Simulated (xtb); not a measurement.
# CH8AsB (SMILES [BH3-][AsH2+]C): GFN0-xTB

Aim: a geometry optimisation of CH8AsB. 

Program for the calculation: xtb 6.7.1.

1 further run of the same task is left out (set aside as unsound or not needed).

**1. The system as given**

CH8AsB: 11 atoms, total charge 0, spin state singlet. SMILES: `[BH3-][AsH2+]C`. All atoms were displaced at random from a relaxed shape. The run starts from this shape.

Bond lengths: B1–As2 2.077 Å, As2–C3 1.915 Å, B1–H4 1.335 Å, B1–H5 1.277 Å, B1–H6 1.079 Å, As2–H7 1.392 Å, As2–H8 1.568 Å, C3–H9 1.273 Å, C3–H10 1.223 Å, C3–H11 1.143 Å. Some angles: B1–As2–C3 105.5°, B1–As2–H7 129.2°, B1–As2–H8 121.2°, C3–As2–H7 101.2°, C3–As2–H8 89.0°, As2–B1–H4 103.3°, As2–B1–H5 97.3°, As2–B1–H6 122.1°, As2–C3–H9 111.8°, As2–C3–H10 120.6°.

**2. A structure relaxation at GFN0-xTB**

Contents of detailed.inp:

```
$chrg 0
$spin 0
$end
```

Contents of geom.xyz:

```xyz
11

B     -1.28479     1.07960    -0.26938
As    -0.30510    -0.74969    -0.36636
C      1.31664    -0.51460     0.62403
H     -2.33482     0.90950    -1.07582
H     -0.55288     1.69928    -1.11229
H     -1.56419     1.53122     0.66947
H      0.15645    -1.44195    -1.48209
H     -0.68784    -1.92749     0.59457
H      2.07643     0.35473     0.08748
H      1.30103     0.01301     1.72688
H      1.94183    -1.46542     0.73390
```

On the command line:

```
xtb geom.xyz --gfn 0 --input detailed.inp -o normal > out.txt
```

The log of the run:

```text
* xtb version 6.7.1
[...]
          :  # basis functions                  34          :
[...]
          :  # electrons                        20          :
[...]
 Zeroth order Hamiltonian       ...        0 min,  0.000 sec ( 10.269%)
[...]
   *** GEOMETRY OPTIMIZATION CONVERGED AFTER 13 ITERATIONS ***
[...]
         ::                     SUMMARY                     ::
         :::::::::::::::::::::::::::::::::::::::::::::::::::::
         :: total energy             -10.368066257232 Eh    ::
         :: gradient norm              0.000947148914 Eh/a0 ::
         :: HOMO-LUMO gap              6.528095301196 eV    ::
         ::.................................................::
         :: H0 energy                -10.471621498153 Eh    ::
         :: repulsion energy           0.123011730868 Eh    ::
         :: electrostat energy        -0.017184609478 Eh    ::
         :: -> Gsolv                   0.000000000000 Eh    ::
         ::    -> Gsasa                0.000000000000 Eh    ::
         ::    -> Gshift               0.000000000000 Eh    ::
         :: dispersion energy         -0.002271880469 Eh    ::
         :: short-range corr.         -0.000000000000 Eh    ::
         :: add. restraining           0.000000000000 Eh    ::
         :: total charge               0.000000000000 e     ::
         :::::::::::::::::::::::::::::::::::::::::::::::::::::
[...]
        10        2.0000           -0.4404821             -11.9861 (HOMO)
        11                         -0.2005790              -5.4580 (LUMO)
[...]
     #   Z          covCN         q      C6AA      α(0)
     1   5 B        3.739    -0.268    42.072    10.360
     2  33 As       3.816    -0.021   237.262    27.985
     3   6 C        3.697    -0.392    32.632     8.265
     4   1 H        0.932     0.084     1.937     2.176
     5   1 H        0.931     0.088     1.902     2.156
     6   1 H        0.931     0.088     1.902     2.157
     7   1 H        0.972     0.033     2.540     2.491
     8   1 H        0.972     0.033     2.539     2.490
     9   1 H        0.926     0.120     1.609     1.984
    10   1 H        0.926     0.120     1.611     1.985
    11   1 H        0.926     0.116     1.645     2.006
[...]
          | TOTAL ENERGY              -10.368066257232 Eh   |
          | GRADIENT NORM               0.000947148914 Eh/α |
          | HOMO-LUMO GAP               6.528095301196 eV   |
           -------------------------------------------------
[...]
```

Standard error:

```text
normal termination of xtb
```

It also wrote xtbopt.xyz:

```text
11
 energy: -10.368066257232 gnorm: 0.000947148914 xtb: 6.7.1
B           -1.36224105617610        1.08239843970006       -0.46797882618379
As          -0.22875440303394       -0.59009955973427       -0.21716138462520
C            1.47828478785115       -0.49377643806335        0.67148602845268
H           -2.35972976241506        0.76523572203581       -1.03184156894315
H           -0.69272925693492        1.83441263219564       -1.10589960333799
H           -1.57310444215930        1.48919881663371        0.63172103215339
H            0.17397305285892       -1.42860091708756       -1.39527560956333
H           -0.79309487885649       -1.77646182165440        0.51000643578699
H            2.12738478184703        0.19291261189067        0.13622754174460
H            1.34104409546314       -0.11836785332474        1.68134619569741
H            1.95172708155557       -1.46866163259143        0.71775975881840
```

It took 0.05 s on 1 thread of Intel Xeon 6975P-C (Granite Rapids), shared host.

The path in brief:

```tsv
step	energy from the first frame kept (eV)
0	0.0000
1	-1.2621
2	-1.2898
3	-1.5198
4	-1.5148
5	-1.5326
6	-1.5334
7	-1.5360
8	-1.5358
9	-1.5382
10	-1.5389
11	-1.5392
12	-1.5393
```

After the run. Bond lengths: B1–As2 2.036 Å, As2–C3 1.927 Å, B1–H4 1.189 Å, B1–H5 1.192 Å, B1–H6 1.191 Å, As2–H7 1.501 Å, As2–H8 1.502 Å, C3–H9 1.086 Å, C3–H10 1.086 Å, C3–H11 1.085 Å. Some angles: B1–As2–C3 120.6°, B1–As2–H7 120.8°, B1–As2–H8 120.0°, C3–As2–H7 98.8°, C3–As2–H8 98.6°, As2–B1–H4 107.8°, As2–B1–H5 105.8°, As2–B1–H6 105.4°, As2–C3–H9 109.5°, As2–C3–H10 109.5°.

**3. Results**

Level: GFN0-xTB.

| quantity | value |
| --- | --- |
| total energy at the end | -10.36807 Eh |
| dipole moment | 4.94 D |
| HOMO energy | -11.99 eV |
| LUMO energy | -5.46 eV |
| HOMO–LUMO gap | 6.53 eV |
| dispersion energy | -5.96 kJ/mol |
| mean polarisability (D4 model) | 64.1 bohr³ |

What this shows: At the final geometry: Bond lengths: B1–As2 2.036 Å, As2–C3 1.927 Å, B1–H4 1.189 Å, B1–H5 1.192 Å, B1–H6 1.191 Å, As2–H7 1.501 Å, As2–H8 1.502 Å, C3–H9 1.086 Å, C3–H10 1.086 Å, C3–H11 1.085 Å. Some angles: B1–As2–C3 120.6°, B1–As2–H7 120.8°, B1–As2–H8 120.0°, C3–As2–H7 98.8°, C3–As2–H8 98.6°, As2–B1–H4 107.8°, As2–B1–H5 105.8°, As2–B1–H6 105.4°, As2–C3–H9 109.5°, As2–C3–H10 109.5°. The optimisation took 13 steps and changed the energy by -1.539 eV.
